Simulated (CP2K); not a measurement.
# PM3 run of SnH2SF2 (SMILES [F][SnH]([F])[SH])

Aim: the vertical ionisation energy of SnH2SF2 at PM3, from 2 runs. 

The calculation is run with CP2K 2026.2.

4 further runs of the same task are left out: 2 that didn't finish, 2 set aside as unsound or not needed.

### Step 1. Starting point

SnH2SF2 has 6 atoms, charge 0, and is taken as a singlet. SMILES: `[F][SnH]([F])[SH]`. Geometry: a GFN2-xTB relaxation, a rough one for these elements and not checked as a minimum. This is one conformer, not always the lowest.

Bond lengths: F1–Sn2 1.962 Å, Sn2–F3 1.974 Å, Sn2–S4 2.384 Å, Sn2–H5 1.723 Å, S4–H6 1.332 Å. Angles: F1–Sn2–F3 104.8°, F1–Sn2–S4 107.9°, F3–Sn2–S4 101.9°, F1–Sn2–H5 102.6°, F3–Sn2–H5 103.9°, S4–Sn2–H5 133.0°, Sn2–S4–H6 91.5°.

### Step 2. Energy and forces at PM3

gas.inp

```
&FORCE_EVAL
   METHOD Quickstep
   &DFT
      &QS
         METHOD PM3
         EPS_DEFAULT 1.0E-10
         &SE
            &COULOMB
               CUTOFF [angstrom] 50
               RC_RANGE [angstrom] 0
            &END COULOMB
            &EXCHANGE
               CUTOFF [angstrom] 50
               RC_RANGE [angstrom] 0
            &END EXCHANGE
         &END SE
      &END QS
      &POISSON
         PERIODIC NONE
         POISSON_SOLVER ANALYTIC
      &END POISSON
      # SCF settings
      &SCF
         SCF_GUESS ATOMIC
         EPS_SCF 1.0E-07
         MAX_SCF 30
         &OT
            MINIMIZER DIIS
            PRECONDITIONER FULL_ALL
         &END OT
         &OUTER_SCF
            EPS_SCF 1.0E-07
            MAX_SCF 10
         &END OUTER_SCF
      &END SCF
      # extra output
      &PRINT
         &MOMENTS
            PERIODIC F
            REFERENCE COM
            MAX_MOMENT 1
         &END MOMENTS
         &MO_CUBES
            NLUMO 5
            NHOMO -1
            WRITE_CUBE F
         &END MO_CUBES
         &HIRSHFELD OFF
         &END HIRSHFELD
      &END PRINT
   &END DFT
   # atoms, cell and kinds
   &SUBSYS
      # vacuum box
      &CELL
         ABC 15.7 14.6 14.9
         PERIODIC NONE
      &END CELL
      &COORD
         UNIT bohr
         F      1.4728336    -2.9758084     2.4958747
         Sn     0.8480335     0.1340950     0.5747980
         F      1.5300357    -0.7882615    -2.9750336
         S     -3.5976984     0.8547042     0.5100560
         H      3.3861436     1.9984421     1.4002304
         H     -3.6393669     0.7768286    -2.0059065
      &END COORD
      &TOPOLOGY
         &CENTER_COORDINATES
         &END CENTER_COORDINATES
      &END TOPOLOGY
   &END SUBSYS
   &PRINT
      &FORCES ON
      &END FORCES
   &END PRINT
&END FORCE_EVAL

&GLOBAL
   PROJECT_NAME gas
   RUN_TYPE ENERGY_FORCE
   PRINT_LEVEL MEDIUM
&END GLOBAL
```

Run with:

```bash
OMP_NUM_THREADS=1 cp2k.psmp gas.inp > gas.out
```

The log of the run:

```text
CP2K| version string:                                       CP2K version 2026.2
[...]
 GLOBAL| Method name                                                        CP2K
[...]
 GLOBAL| Run type                                                   ENERGY_FORCE
[...]
                             - Atoms:                                          6
[...]
                             - Spherical basis functions:                     18
[...]
 Number of electrons:                                                         26
[...]
     1 OT DIIS     0.15E+00    0.0     0.37476434       -40.5490511493 -4.05E+01
[...]
    11 OT DIIS     0.15E+00    0.0     0.00000004       -43.3448274948 -1.78E-12
  *** SCF run converged in    11 steps ***
  Core-core repulsion energy [eV]:                           1238.38093999100215
  Core Hamiltonian energy [eV]:                             -2014.25278369073999
  Two-electron integral energy [eV]:                         -807.20179091605928
  Electronic energy [eV]:                                   -2417.85367914876952
  Total energy [eV]:                                        -1179.47273915776736
  Atomic reference energy [eV]:                              1175.68977135989485
  Heat of formation [kcal/mol]:                               -87.23731676116597
[...]
 SE_DIPOLE| Moment [Debye]         -0.06079044      -2.67969000       0.13094489
 SE_DIPOLE| Derivative [a.u.]       0.00000000       0.00000000       0.00000000
 *** WARNING in qs_scf_post_se.F:140 :: Printing of MO cube files not ***
 *** implemented for Semi-Empirical method.                           ***
 ENERGY| Total FORCE_EVAL ( QS ) energy [hartree]            -43.344827494820287
 FORCES| Atomic forces [hartree/bohr]
 FORCES|   Atom     x               y               z               |f|
 FORCES|      1 -4.10624202E-03  1.84678761E-02 -1.61080565E-02   2.48473974E-02
 FORCES|      2  4.60535272E-02 -2.51989469E-02 -8.40568914E-03   5.31654954E-02
 FORCES|      3 -2.96107185E-03  2.84083279E-03  2.73905590E-02   2.76962272E-02
 FORCES|      4 -1.85488668E-02  6.79081889E-03 -2.48847472E-03   1.99089976E-02
 FORCES|      5 -1.40639351E-02 -3.48499140E-03 -1.81609043E-03   1.46026579E-02
 FORCES|      6 -6.37341143E-03  5.84410467E-04  1.42775183E-03   6.55746782E-03
 FORCES| Sum     0.00000000E+00  1.11022302E-16 -2.22044605E-16
 FORCES| Total atomic force                                       2.48253415E-16
[...]
```

It took 0.56 s on 1 thread of Arm Neoverse V1, shared host.

### Step 3. The doublet cation at the same level

qs.inp

```
&GLOBAL
   PROJECT_NAME qs
   RUN_TYPE ENERGY_FORCE
   PRINT_LEVEL MEDIUM
&END
&FORCE_EVAL
   METHOD QUICKSTEP
   &DFT
      CHARGE 1
      MULTIPLICITY 2
      SPIN_POLARIZED T
      &QS
         METHOD PM3
         EPS_DEFAULT 1.0E-10
         &SE
            &COULOMB
               CUTOFF [angstrom] 50
               RC_RANGE [angstrom] 0
            &END
            &EXCHANGE
               CUTOFF [angstrom] 50
               RC_RANGE [angstrom] 0
            &END
         &END
      &END
      ! no periodic images
      &POISSON
         PERIODIC NONE
         POISSON_SOLVER ANALYTIC
      &END
      ! self-consistent field
      &SCF
         SCF_GUESS ATOMIC
         EPS_SCF 1.0E-07
         MAX_SCF 100
         ADDED_MOS 2
         &DIAGONALIZATION
            ALGORITHM STANDARD
         &END
         &MIXING
            METHOD DIRECT_P_MIXING
            ALPHA 0.4
         &END
      &END
      &PRINT
         &MOMENTS
            PERIODIC F
            REFERENCE COM
            MAX_MOMENT 1
         &END
         &MO ON
            ENERGIES T
            OCCUPATION_NUMBERS T
            NDIGITS 6
            &EACH
               QS_SCF 0
            &END
            ADD_LAST NUMERIC
         &END
         &HIRSHFELD OFF
         &END
      &END
   &END
   &SUBSYS
      &CELL
         ABC [angstrom] 15.7 14.6 14.9
         PERIODIC NONE
      &END
      &COORD
         UNIT bohr
         F      1.4728336    -2.9758084     2.4958747
         Sn     0.8480335     0.1340950     0.5747980
         F      1.5300357    -0.7882615    -2.9750336
         S     -3.5976984     0.8547042     0.5100560
         H      3.3861436     1.9984421     1.4002304
         H     -3.6393669     0.7768286    -2.0059065
      &END
      &TOPOLOGY
         &CENTER_COORDINATES
         &END
      &END
   &END
   &PRINT
      &FORCES ON
      &END
   &END
&END
```

Run with:

```bash
OMP_NUM_THREADS=1 cp2k.psmp -i qs.inp -o qs.out
```

The log of the run:

```text
CP2K| version string:                                       CP2K version 2026.2
[...]
 GLOBAL| Method name                                                        CP2K
[...]
 GLOBAL| Run type                                                   ENERGY_FORCE
[...]
                             - Atoms:                                          6
[...]
                             - Spherical basis functions:                     18
[...]
 Number of electrons:                                                         13
[...]
     1 P_Mix/Diag. 0.40E+00    0.0     0.64869253       -40.0851794293 -4.01E+01
[...]
    66 DIIS/Diag.  0.82E-07    0.0     0.00000010       -42.9695776312 -3.55E-14
  *** SCF run converged in    66 steps ***
  Core-core repulsion energy [eV]:                           1238.38093999100215
  Core Hamiltonian energy [eV]:                             -1967.02435901714557
  Two-electron integral energy [eV]:                         -881.23650410109758
  Electronic energy [eV]:                                   -2407.64261106769436
  Total energy [eV]:                                        -1169.26167107669221
  Atomic reference energy [eV]:                              1175.68977135989485
  Heat of formation [kcal/mol]:                               148.23552579371292
[...]
 SE_DIPOLE| Moment [Debye]          6.05437208      -4.46315328      -0.01201271
 SE_DIPOLE| Derivative [a.u.]       0.00000000       0.00000000       0.00000000
 ENERGY| Total FORCE_EVAL ( QS ) energy [hartree]            -42.969577631200579
 FORCES| Atomic forces [hartree/bohr]
 FORCES|   Atom     x               y               z               |f|
 FORCES|      1 -1.05781090E-02  2.62984374E-02 -2.11271457E-02   3.53533659E-02
 FORCES|      2  8.79255150E-02 -4.50970114E-02 -9.76046080E-03   9.92970454E-02
 FORCES|      3 -1.05569539E-02  5.40408471E-03  3.60365133E-02   3.79378927E-02
 FORCES|      4 -4.38538776E-02  8.86012315E-03 -6.45552097E-03   4.52032976E-02
 FORCES|      5 -1.27460323E-02  2.89519814E-03  2.21774410E-04   1.30725933E-02
 FORCES|      6 -1.01905422E-02  1.63916808E-03  1.08483971E-03   1.03783862E-02
 FORCES| Sum     2.77555756E-17  1.52655666E-16 -9.71445147E-16
 FORCES| Total atomic force                                       9.83757997E-16
[...]
```

It took 0.4 s on 1 thread of Arm Neoverse V1, shared host.

### Step 4. Results

Level: PM3.

| quantity | value |
| --- | --- |
| singlet SnH2SF2: total energy | -43.34483 Eh |
| singlet SnH2SF2: dipole moment | 2.68 D |
| singlet SnH2SF2: heat of formation at this unrelaxed shape | -87.2 kcal/mol |
| singlet SnH2SF2: largest force on an atom | 2.734 eV/Å |
| doublet cation: total energy | -42.96958 Eh |
| doublet cation: HOMO energy (highest over α and β) | -17.19 eV |
| doublet cation: LUMO energy (lowest over α and β) | -9.76 eV |
| doublet cation: heat of formation at this unrelaxed shape | 148.2 kcal/mol |
| doublet cation: largest force on an atom | 5.106 eV/Å |
| vertical ionisation energy (to the doublet cation) | 10.211 eV |

The vertical ionisation energy comes to 10.21 eV (985 kJ/mol). The largest force (singlet SnH2SF2) is 2.73 eV/Å: the shape isn't a stationary point for this species at this level.
